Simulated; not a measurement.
# Al2Ga: which structure is lowest

Aim: relax 2 candidate structures of Al2Ga by the same steps and rank them by energy.

Computed with an electronic-structure code (DFT PBE, scalar-relativistic, plane waves, PAW, unless a step's input says otherwise).

1 further run of the same task is left out (it didn't finish).

### Step 1. The structure to begin with

It takes space group P6/mmm (No. 191, hexagonal). Conventional cell: a = 4.168 Å, b = 4.168 Å, c = 2.932 Å, α = 90.00°, β = 90.00°, γ = 120.00°. Al (site symmetry -6m2) is surrounded by 3 Al at 2.41 Å. Ga (site symmetry 6/mmm) has 12 Al at 2.82 Å and 2 Ga at 2.93 Å as nearest neighbours.

As a file:

```
Al Ga
1.0
     4.16791    0.00000    0.00000
    -2.08396    3.60952    0.00000
     0.00000    0.00000    2.93156
Al Ga
2 1
Direct
  0.33333 0.66667 0.50000
  0.66667 0.33333 0.50000
  0.00000 0.00000 0.00000
```

This is candidate A: TbCd2 type (P6/mmm, No. 191).

### Step 2. A first look at the start (candidate A)

File input.yaml:

```yaml
crystal:
  lattice:
    - [4.1679148909, 0.0, 0.0]
    - [-2.0839574455, 3.6095201764, 0.0]
    - [0.0, 0.0, 2.9315621244]
  atoms:
    - { symbol: Al, position: [0.3333333333, 0.6666666667, 0.5] }
    - { symbol: Al, position: [0.6666666667, 0.3333333333, 0.5] }
    - { symbol: Ga, position: [0.0, 0.0, 0.0] }
basis:
  ecutwfc: 420
kpoints:
  mp_grid: { grid: [6, 6, 6] }
hamiltonian:
  xc: pbe
scf:
  occupations: { method: gaussian, width: 0.1 }
  lower_state_search: "off"
output:
  forces: true
  stress: true
  eigenvalues: true
```

Started as:

```bash
dft run input.yaml --threads 1 --pin off --max-ram 2560MiB --backend cpu --events-out ev --progress --plain --runs-dir out
```

The program printed, shortened:

```text
Warning: RAYON_NUM_THREADS=1 ignored (pool sized by the plan → 1); use --threads N
[...]
Pseudopotentials: kind: paw
Pseudopotential: Al, paw, valence charge 3, recommended cutoff 420 eV (normal), Al.paw
Pseudopotential: Ga, paw, valence charge 13, recommended cutoff 420 eV (normal), Ga.paw
Functional definition: PBE
[...]
Crystal: 3 atoms, lattice volume = 44.103 Å³
Basis set: ecut = 420 eV, 843 PW (Γ), exchange–correlation on 60×60×40 points (8 copies of the dense FFT grid, shifted against one another)
Bands: 14, of which v1, the nominal top of the filled ones, is band 10 counted from 1 (9 counted from 0)
Symmetry: 24 space group operations
Space group: P6/mmm (ITA 191), of the structure as read, at distance tolerance 3.5e-5 Å
[...]
SCF converged after 6 iterations
Free energy (F): -4856.721510 eV
[...]
E sigma→0 (E₀):  -4856.719524 eV
Entropy (-TS):   -0.003973 eV (-1.324 meV/atom)
Fermi energy:    10.548819 eV
[...]
--- Forces (eV/Å), atoms counted from 1 ---
  atom   1  Al     0.00000000    -0.00000000     0.00000000
  atom   2  Al    -0.00000000     0.00000000     0.00000000
  atom   3  Ga     0.00000000    -0.00000000     0.00000000
[...]
--- Stress (GPa, compression-positive) ---
       30.986095       0.000000       0.000000
       -0.000000      30.986095       0.000000
        0.000000       0.000000      11.106572
  P = ⅓ Tr σ = 24.3596 GPa (243.596 kbar)
--- Band table (eV; the first three rows and the last of 28) ---
  k-point 0: bands = ["-4.5425", "-4.4107", "-4.4107", "-4.3419", "-4.3419", "-1.7649", "8.8534", "8.8534", "9.2504", "9.2504", "10.3666", "11.2843", "14.3181", "16.1268"]
[...]
```

Run time: 1.4 s. Hardware: 1 thread of Arm Neoverse V1, shared host; peak memory 0.29 GiB.

The probe gives pressure 24.4 GPa, largest force 0.00 eV/Å, gap on this mesh none (metal). With stress or forces this large, a rough relaxation on a coarse mesh goes ahead of the careful one.

### Step 3. Rough relaxation on the coarse mesh (candidate A)

input.yaml: that of step 2 with these lines changed.

```diff
@@ -22 +22,6 @@
   eigenvalues: true
+relax:
+  adjacent_minimum: "off"
+  f_tol: 0.04
+  max_steps: 70
+  cell: { stress_tol: 0.4 }
```

Started as:

```bash
dft run input.yaml --threads 1 --pin off --max-ram 2560MiB --backend cpu --events-out ev --progress --plain --runs-dir out
```

The program printed:

```text
Warning: RAYON_NUM_THREADS=1 ignored (pool sized by the plan → 1); use --threads N
Engine: dft, aarch64-unknown-linux-gnu
[... 4 set-up lines as earlier in the session ...]
  parameter kappa = 0.804
  parameter beta = 0.06672455060314922
  exchange = pbe_x(kappa = kappa, mu = beta*pi^2/3)
  correlation = pbe_c(beta = beta)
Crystal: 3 atoms, lattice volume = 44.103 Å³
Basis set: ecut = 420 eV, 843 PW (Γ), exchange–correlation on 60×60×40 points (8 copies of the dense FFT grid, shifted against one another)
Bands: 14, of which v1, the nominal top of the filled ones, is band 10 counted from 1 (9 counted from 0)
[... 2 set-up lines as earlier in the session ...]
k-points: 28 of 216
Non-local potential: Al, projectors of the file, l = 0: 2, l = 1: 2, l = 2: 1
Non-local potential: Ga, projectors of the file, l = 0: 2, l = 1: 2, l = 2: 3, l = 3: 1
PAW form: soft (Blöchl's): semilocal exchange-correlation on the pseudo side does not see the compensation charge
PAW one-centre angular grid: Al, 110 points (default); XC on 64 Gauss nodes
PAW one-centre angular grid: Ga, 590 points (default); XC on 64 Gauss nodes
Initial density: superposition of atomic densities (neutral atoms: chi_scale 0, normalization atom), corrected by the library's trained network
Initial wavefunctions: pseudopotential atomic-orbital guess
Functional: x = pbe(κ = 0.804, μ = 0.2195149727645171), c = pbe(β = 0.06672455060314922)
SCF iter   1: F=—  HF=-4856.722845 eV  |F-HF|=—  |Δ(HF+E_count)|=         —  Δρ=2.52e-3  dr2=3.66e-3  ethr=1.77e-3  ⟨swp⟩=5.5  Hψ=2284  notcnv=0
preconditioner: auto → none  [insulator: Δε(μ)=0.223 eV  Ē_g=14.003 eV  σ=0.100 eV  W_gap=0.82  n_scr=8 (ndim 8)  ℏωp=24.4 eV  f_vac=0.000  D(μ)=0.82/eV (n_scr^D=6)  ε∞_Penn≈4.0]
SCF iter   2: F=—  HF=-4856.721578 eV  |F-HF|=—  |Δ(HF+E_count)|=   1.27e-3  Δρ=1.44e-3  dr2=4.74e-4  ethr=1.93e-5  ⟨swp⟩=2.1  Hψ=856  notcnv=0  defer=1
SCF iter   3: F=—  HF=-4856.721479 eV  |F-HF|=—  |Δ(HF+E_count)|=   9.89e-5  Δρ=4.91e-4  dr2=6.29e-5  ethr=2.49e-6  ⟨swp⟩=2.1  Hψ=622  notcnv=0  defer=1
SCF iter   4: F=—  HF=-4856.721506 eV  |F-HF|=—  |Δ(HF+E_count)|=   2.65e-5  Δρ=2.48e-4  dr2=1.62e-5  ethr=3.31e-7  ⟨swp⟩=2.3  Hψ=553  notcnv=0  defer=1
SCF iter   5: F=—  HF=-4856.721510 eV  |F-HF|=—  |Δ(HF+E_count)|=   3.88e-6  Δρ=5.04e-5  dr2=7.03e-7  ethr=8.52e-8  ⟨swp⟩=2.0  Hψ=483  notcnv=0  defer=1
SCF iter   6: F=-4856.721510 eV  HF=-4856.721510 eV  |F-HF|=2.10e-9  |Δ(HF+E_count)|=   2.08e-7  Δρ=7.16e-6  dr2=1.21e-8  ethr=5.26e-10  ⟨swp⟩=6.0  Hψ=1964  notcnv=0
SCF 1 converged in 6 iterations: F = -4856.721510 eV  dr2 = 1.21e-8
relax step   1: F+E_penalty+E_count = -4856.72151003 eV  Δ(F+E_penalty+E_count) = +0.000e0 eV  max|allowed force component| = 4.626e-17 eV/Å  Δτ_max = 0.0000 Å  P = +24.360 GPa  Ω = 44.103 Å³  (6 SCF iters, dr2 threshold 1.00e-7 eV, accepted)
Crystal: 3 atoms, lattice volume = 49.688 Å³
Basis set: ecut = 420 eV, 965 PW (Γ), exchange–correlation on 60×60×40 points (8 copies of the dense FFT grid, shifted against one another)
Initial density: handed on by an earlier stage of this run
Initial wavefunctions: those handed on with the density
iter 1 solved again at ethr=1.37e-4 eV; its pass at ethr=3.10e-3 eV (dr2=2.61e-2 eV) is discarded
SCF iter   1: F=—  HF=-4857.379704 eV  |F-HF|=—  |Δ(HF+E_count)|=         —  Δρ=5.82e-3  dr2=2.64e-2  ethr=1.37e-4  ⟨swp⟩=1.4  Hψ=3104  notcnv=0
preconditioner: auto → none  [insulator: Δε(μ)=0.157 eV  Ē_g=13.622 eV  σ=0.100 eV  W_gap=0.50  n_scr=8 (ndim 8)  ℏωp=23.0 eV  f_vac=0.000  D(μ)=1.31/eV (n_scr^D=8)  ε∞_Penn≈3.8]
SCF iter   2: F=—  HF=-4857.368214 eV  |F-HF|=—  |Δ(HF+E_count)|=   1.15e-2  Δρ=2.45e-3  dr2=2.44e-3  ethr=1.37e-4  ⟨swp⟩=2.0  Hψ=783  notcnv=0
SCF iter   3: F=—  HF=-4857.366648 eV  |F-HF|=—  |Δ(HF+E_count)|=   1.57e-3  Δρ=9.93e-4  dr2=5.11e-4  ethr=1.29e-5  ⟨swp⟩=2.0  Hψ=659  notcnv=0  defer=1
SCF iter   4: F=—  HF=-4857.366293 eV  |F-HF|=—  |Δ(HF+E_count)|=   3.55e-4  Δρ=2.70e-4  dr2=1.67e-5  ethr=2.69e-6  ⟨swp⟩=2.3  Hψ=636  notcnv=0  defer=1
SCF iter   5: F=—  HF=-4857.366211 eV  |F-HF|=—  |Δ(HF+E_count)|=   8.20e-5  Δρ=3.43e-5  dr2=3.24e-7  ethr=8.79e-8  ⟨swp⟩=2.1  Hψ=589  notcnv=0  defer=1
SCF iter   6: F=-4857.366211 eV  HF=-4857.366211 eV  |F-HF|=2.46e-9  |Δ(HF+E_count)|=   1.18e-7  Δρ=7.49e-6  dr2=2.00e-8  ethr=1.58e-9  ⟨swp⟩=6.7  Hψ=2031  notcnv=0
SCF 2 converged in 6 iterations: F = -4857.366211 eV  dr2 = 2.00e-8
relax step   2: F+E_penalty+E_count = -4857.36621146 eV  Δ(F+E_penalty+E_count) = -6.447e-1 eV  max|allowed force component| = 3.701e-17 eV/Å  Δτ_max = 0.0000 Å  P = +9.354 GPa  Ω = 49.688 Å³  energy of the carried Pulay correction = -2.485e-3 eV  (6 SCF iters, dr2 threshold 3.00e-7 eV, accepted)
Crystal: 3 atoms, lattice volume = 52.780 Å³
Basis set: ecut = 420 eV, 1023 PW (Γ), exchange–correlation on 60×60×40 points (8 copies of the dense FFT grid, shifted against one another)
iter 1 solved again at ethr=2.22e-4 eV; its pass at ethr=3.10e-3 eV (dr2=4.21e-2 eV) is discarded
SCF iter   1: F=—  HF=-4857.621309 eV  |F-HF|=—  |Δ(HF+E_count)|=         —  Δρ=7.27e-3  dr2=4.20e-2  ethr=2.22e-4  ⟨swp⟩=1.0  Hψ=3297  notcnv=0
preconditioner: auto → none  [metal: Δε(μ)=0.043 eV  Ē_g=13.374 eV  σ=0.100 eV  W_gap=0.24  n_scr=8 (ndim 8)  ℏωp=22.3 eV  f_vac=0.000  D(μ)=2.07/eV (n_scr^D=8)]
SCF iter   2: F=—  HF=-4857.607605 eV  |F-HF|=—  |Δ(HF+E_count)|=   1.37e-2  Δρ=2.42e-3  dr2=4.36e-3  ethr=2.21e-4  ⟨swp⟩=2.4  Hψ=596  notcnv=0
SCF iter   3: F=—  HF=-4857.606255 eV  |F-HF|=—  |Δ(HF+E_count)|=   1.35e-3  Δρ=1.05e-3  dr2=9.06e-4  ethr=2.29e-5  ⟨swp⟩=2.0  Hψ=669  notcnv=0
SCF iter   4: F=—  HF=-4857.605828 eV  |F-HF|=—  |Δ(HF+E_count)|=   4.27e-4  Δρ=1.88e-4  dr2=2.04e-5  ethr=4.77e-6  ⟨swp⟩=2.1  Hψ=647  notcnv=0
SCF iter   5: F=—  HF=-4857.605818 eV  |F-HF|=—  |Δ(HF+E_count)|=   9.54e-6  Δρ=5.06e-5  dr2=1.27e-6  ethr=1.08e-7  ⟨swp⟩=2.2  Hψ=602  notcnv=0
SCF iter   6: F=-4857.605818 eV  HF=-4857.605818 eV  |F-HF|=1.14e-8  |Δ(HF+E_count)|=   5.91e-7  Δρ=8.50e-6  dr2=3.14e-8  ethr=1.58e-9  ⟨swp⟩=7.1  Hψ=2278  notcnv=0
SCF 3 converged in 6 iterations: F = -4857.605818 eV  dr2 = 3.14e-8
relax step   3: F+E_penalty+E_count = -4857.60581779 eV  Δ(F+E_penalty+E_count) = -2.396e-1 eV  max|allowed force component| = 4.626e-17 eV/Å  Δτ_max = 0.0000 Å  P = +2.456 GPa  Ω = 52.780 Å³  energy of the carried Pulay correction = -3.698e-3 eV  (6 SCF iters, dr2 threshold 3.00e-7 eV, accepted)
[... 10 lines left out ...]
relax step   4: F+E_penalty+E_count = -4857.64285006 eV  Δ(F+E_penalty+E_count) = -3.703e-2 eV  max|allowed force component| = 5.551e-17 eV/Å  Δτ_max = 0.0000 Å  P = +0.638 GPa  Ω = 53.814 Å³  energy of the carried Pulay correction = -4.078e-3 eV  (5 SCF iters, dr2 threshold 3.00e-7 eV, accepted)
[... 8 lines left out ...]
relax step   5: F+E_penalty+E_count = -4857.64352606 eV  Δ(F+E_penalty+E_count) = -6.760e-4 eV  max|allowed force component| = 5.243e-17 eV/Å  Δτ_max = 0.0000 Å  P = +0.149 GPa  Ω = 54.183 Å³  energy of the carried Pulay correction = -4.218e-3 eV  (4 SCF iters, dr2 threshold 3.00e-7 eV, accepted)
[... 9 lines left out ...]
relax step   6: F+E_penalty+E_count = -4857.64249905 eV  Δ(F+E_penalty+E_count) = +1.027e-3 eV  max|allowed force component| = 6.168e-17 eV/Å  Δτ_max = 0.0000 Å  P = -0.253 GPa  Ω = 54.589 Å³  energy of the carried Pulay correction = -4.377e-3 eV  (4 SCF iters, dr2 threshold 3.00e-7 eV, rejected (line search))
[... 11 lines left out ...]
relax step   7: F+E_penalty+E_count = -4857.64372106 eV  Δ(F+E_penalty+E_count) = -1.950e-4 eV  max|allowed force component| = 1.850e-17 eV/Å  Δτ_max = 0.0000 Å  P = -0.007 GPa  Ω = 54.331 Å³  energy of the carried Pulay correction = -4.276e-3 eV  (7 SCF iters, accepted)
[... 11 lines left out ...]
relax step   8: F+E_penalty+E_count = -4857.66006297 eV  Δ(F+E_penalty+E_count) = -1.634e-2 eV  max|allowed force component| = 2.313e-17 eV/Å  Δτ_max = 0.0000 Å  P = +0.387 GPa  Ω = 54.331 Å³  stress off target by 5.48e-1 GPa  SCF on the basis re-selected at this cell (its energy is not comparable with the rows above)  (6 SCF iters)
[... 10 lines left out ...]
relax step   9: F+E_penalty+E_count = -4857.66044653 eV  Δ(F+E_penalty+E_count) = -3.836e-4 eV  max|allowed force component| = 3.392e-17 eV/Å  Δτ_max = 0.0000 Å  P = +0.023 GPa  Ω = 54.648 Å³  energy of the carried Pulay correction = -1.115e-4 eV  (4 SCF iters, dr2 threshold 3.00e-7 eV, accepted)
iter 1 solved again at ethr=1.14e-7 eV; its pass at ethr=3.10e-3 eV (dr2=2.17e-5 eV) is discarded
SCF iter   1: F=—  HF=-4857.660442 eV  |F-HF|=—  |Δ(HF+E_count)|=         —  Δρ=1.50e-4  dr2=3.49e-7  ethr=1.14e-7  ⟨swp⟩=2.2  Hψ=3196  notcnv=0
preconditioner: auto → none  [metal: Δε(μ)=0.088 eV  Ē_g=13.137 eV  σ=0.100 eV  W_gap=0.46  n_scr=8 (ndim 8)  ℏωp=21.9 eV  f_vac=0.000  D(μ)=0.48/eV (n_scr^D=0)]
SCF iter   2: F=—  HF=-4857.660555 eV  |F-HF|=—  |Δ(HF+E_count)|=   1.13e-4  Δρ=7.50e-5  dr2=7.93e-8  ethr=1.84e-9  ⟨swp⟩=2.7  Hψ=624  notcnv=0
SCF iter   3: F=—  HF=-4857.660564 eV  |F-HF|=—  |Δ(HF+E_count)|=   9.42e-6  Δρ=1.18e-5  dr2=6.40e-9  ethr=4.17e-10  ⟨swp⟩=1.1  Hψ=423  notcnv=0
SCF iter   4: F=-4857.660564 eV  HF=-4857.660564 eV  |F-HF|=7.35e-10  |Δ(HF+E_count)|=   2.25e-7  Δρ=6.95e-7  dr2=3.22e-11  ethr=1.01e-11  ⟨swp⟩=4.2  Hψ=1278  notcnv=0
SCF 10 converged in 4 iterations: F = -4857.660564 eV  dr2 = 3.22e-11
relax step  10: F+E_penalty+E_count = -4857.66056426 eV  Δ(F+E_penalty+E_count) = -1.177e-4 eV  max|allowed force component| = 3.547e-17 eV/Å  Δτ_max = 0.0000 Å  P = +0.022 GPa  Ω = 54.648 Å³  stress off target by 2.84e-2 GPa  SCF on the basis re-selected at this cell (its energy is not comparable with the rows above)  (4 SCF iters)
basis re-selected at this cell: Δ(F+E_penalty+E_count) = -1.177e-4 eV, ΔP = -0.002 GPa vs the last step (what re-selecting the basis moved, of the pressure what is left beyond the Pulay correction that the steps carried, after the strain that the cell walked since its last selection, with what the two solves' SCF thresholds leave and, on support functions, any second-order correction that the steps lacked; it is no measure of the basis error at this ecutwfc). This SCF's stress stands 2.84e-2 GPa from its target on what of the cell is left free (relax.cell.stress_tol is 4.00e-1 GPa) and its largest allowed force component is 3.55e-17 eV/Å (relax.f_tol is 4.00e-2 eV/Å): within both
SCF converged after 4 iterations
Free energy (F): -4857.660564 eV
Harris-Foulkes:  -4857.660564 eV  (|F-HF|=7.35e-10)
Internal energy: -4857.658171 eV  (E = F + TS)
E sigma→0 (E₀):  -4857.659368 eV
Entropy (-TS):   -0.002393 eV (-0.798 meV/atom)
Fermi energy:    8.095592 eV
--- Per-component energies (eV) ---
  E_band       = -33.677653
  E_kinetic    = 157.607561
  E_local      = -2275.393700  (includes V_loc(G=0)·N_el)
  E_nonlocal   = 443.908304
  E_hartree    = 1084.104633
  E_xc         = -147.790397
  E_vxc        = -114.618166  (∫ρ·V_xc dr)
  E_paw        = -2920.399960  (= ΣΔE_a)
  E_vpaw       = -413.390985  (= ΣTr[D̂ρ^β])
  E_aug_tail   = -0.000133  (compensation charges beyond the density's cutoff)
  E_ewald      = -1199.694479
  E_smearing   = -0.002393  (= −TS)
  E_closure    = -0.000000  (closes the sum)
  Σ components = -4857.660564   (vs F -4857.660564, Δ=0.00e0)
--- Forces (eV/Å), atoms counted from 1 ---
  atom   1  Al     0.00000000    -0.00000000    -0.00000000
  atom   2  Al    -0.00000000     0.00000000     0.00000000
  atom   3  Ga    -0.00000000     0.00000000     0.00000000
  max |Σ_I F_I| component: 9.25e-18 eV/Å
--- Stress (GPa, compression-positive) ---
        0.028428       0.000000       0.000000
        0.000000       0.028428       0.000000
       -0.000000       0.000000       0.008790
  P = ⅓ Tr σ = 0.0219 GPa (0.219 kbar)
--- Band table (eV; the first three rows and the last of 28) ---
  k-point 0: bands = ["-6.9054", "-6.7510", "-6.7510", "-6.6728", "-6.6728", "-2.7444", "5.6923", "6.1965", "6.1965", "6.3799", "6.3799", "6.6249", "14.2681", "15.4830"]
  k-point 1: bands = ["-6.8304", "-6.7446", "-6.7446", "-6.7088", "-6.7088", "-2.2383", "6.1504", "6.7318", "6.7318", "6.8142", "6.8142", "7.1039", "9.7278", "17.4641"]
  k-point 2: bands = ["-6.7793", "-6.7793", "-6.7320", "-6.7320", "-6.6840", "-0.7132", "5.2960", "7.6450", "8.0681", "8.0681", "8.3014", "8.3014", "8.4683", "13.4218"]
  k-point 27: bands = ["-6.8212", "-6.8212", "-6.7228", "-6.7228", "-6.6035", "4.2078", "4.4625", "4.9162", "4.9162", "5.1761", "5.1761", "11.7095", "13.2162", "13.2162"]
--- Relaxed structure (8 steps of the walk, 7 accepted, 2 SCFs on fresh bases) ---
  F+E_penalty+E_count = -4857.66056426 eV   max|allowed force component| = 3.547e-17 eV/Å   (the final SCF, on the basis selected at the relaxed cell)
  cell:  # Å, volume = 54.6481 Å³
    - [4.695318357056214, 3.252056525615884e-11, -2.4234398521876303e-33]
    - [-2.347659178556271, 4.066264976049835, 2.29389329682717e-33]
    - [-1.704560833740538e-33, 8.789141798974651e-34, 2.8622945222898486]
  atoms:
    - { symbol: Al, position: [0.33333333333333337, 0.6666666666666667, 0.5] }
    - { symbol: Al, position: [0.6666666666666667, 0.33333333333333337, 0.5] }
    - { symbol: Ga, position: [-1.079193422794733e-34, 5.482056273547089e-34, 6.588873714519077e-83] }
```

It took 15 s on 1 thread of Arm Neoverse V1, shared host; peak memory 0.31 GiB.

Step by step:

```
step  E - E(step 1) (eV/cell)  largest force component (eV/Å)  pressure (GPa)  volume (Å³)
   1                   0.0000                          0.0000           24.36        44.10
   2                  -0.6447                          0.0000            9.35        49.69
   3                  -0.8843                          0.0000            2.46        52.78
   4                  -0.9213                          0.0000            0.64        53.81
   5                  -0.9220                          0.0000            0.15        54.18
   6                  -0.9210                          0.0000           -0.25        54.59
   7                  -0.9222                          0.0000           -0.01        54.33
   8                  -0.9386                          0.0000            0.39        54.33
   9                  -0.9389                          0.0000            0.02        54.65
  10                  -0.9391                          0.0000            0.02        54.65
```

Step 1 is the start. Steps 8, 10 each repeat the geometry before them on a plane-wave basis chosen anew, so the energy can jump there without any move. Step 6 was tried and not accepted.

|  | before | after | change |
| --- | --- | --- | --- |
| a (Å) | 4.168 | 4.695 | +12.7 % |
| b (Å) | 4.168 | 4.695 | +12.7 % |
| c (Å) | 2.932 | 2.862 | -2.4 % |
| volume (Å³/atom) | 14.70 | 18.22 | +23.9 % |
| shortest distance (Å) | 2.406 | 2.711 | +12.7 % |
| space group (0.01 Å) | P6/mmm | P6/mmm | same |

Forces and stress were held to the start's 24 operations: a distortion of lower symmetry was not tested.

[end of part 1 of 4]
